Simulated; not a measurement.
# Mn: the cost of one run

Program: an electronic-structure code. Level of theory: DFT PBE, scalar-relativistic, plane waves, PAW. These are calculated values, not measurements.

3 further runs of the same task are left out: 1 that didn't finish, 2 set aside as unsound or not needed.

**1. The system as given**

The structure is hexagonal, space group P6_3/mmc (No. 194). The conventional cell has a = 2.567 Å, b = 2.567 Å, c = 8.387 Å, α = 90.00°, β = 90.00°, γ = 120.00°. Around Cu (site symmetry -3m) lie 12 Cu at 2.57 Å. Cu (site symmetry -6m2) has 12 Cu at 2.57 Å as nearest neighbours.

Coordinates:

```cif
data_structure
_symmetry_space_group_name_H-M 'P 1'
_symmetry_Int_Tables_number 1
_cell_length_a 2.5670
_cell_length_b 2.5670
_cell_length_c 8.3866
_cell_angle_alpha 90.000
_cell_angle_beta 90.000
_cell_angle_gamma 120.000
_cell_volume 47.86
loop_
_atom_site_label
_atom_site_type_symbol
_atom_site_fract_x
_atom_site_fract_y
_atom_site_fract_z
_atom_site_occupancy
Cu1 Cu 0.00000 0.00000 0.00000 1
Cu2 Cu 0.33333 0.66667 0.25000 1
Cu3 Cu 0.00000 0.00000 0.50000 1
Cu4 Cu 0.66667 0.33333 0.75000 1
```

It goes back to an entry of the Materials Project, which need not be the stable form.

It is the result of an earlier relaxation at this level (volume 11.97 Å³/atom; gap on the mesh: none (metal)).

**2. The substitution Cu → Mn**

Mn starts from the relaxed positions of Cu, with all lengths scaled by 1.036, a guess from tabulated radii. Atoms that may carry a moment start with parallel spins.

**3. A first look at the start (Mn)**

input.yaml reads:

```yaml
crystal:
  lattice:
    - [2.6582034096, 0.0, 0.0]
    - [-1.3291017048, 2.3020716811, 0.0]
    - [0.0, 0.0, 8.6843853541]
  atoms:
    - { symbol: Mn, position: [0.0, 0.0, 0.0], spin: 4.0 }
    - { symbol: Mn, position: [0.3333333333, 0.6666666667, 0.25], spin: 4.0 }
    - { symbol: Mn, position: [0.0, 0.0, 0.5], spin: 4.0 }
    - { symbol: Mn, position: [0.6666666667, 0.3333333333, 0.75], spin: 4.0 }
basis:
  ecutwfc: 420
kpoints:
  mp_grid: { grid: [6, 6, 2] }
hamiltonian:
  xc: pbe
scf:
  occupations: { method: gaussian, width: 0.1 }
  lower_state_search: "off"
output:
  forces: true
  stress: true
  eigenvalues: true
  populations: true
magnetization:
  spin_polarized: true
```

Started as:

```sh
dft run input.yaml --threads 1 --pin off --max-ram 2560MiB --backend cpu --events-out ev --progress --plain --runs-dir out
```

Q: Estimate wall time and peak memory on 1 thread of Intel Xeon Platinum 8488C (Sapphire Rapids), shared host.

About 15 s, with a peak of 0.36 GiB.
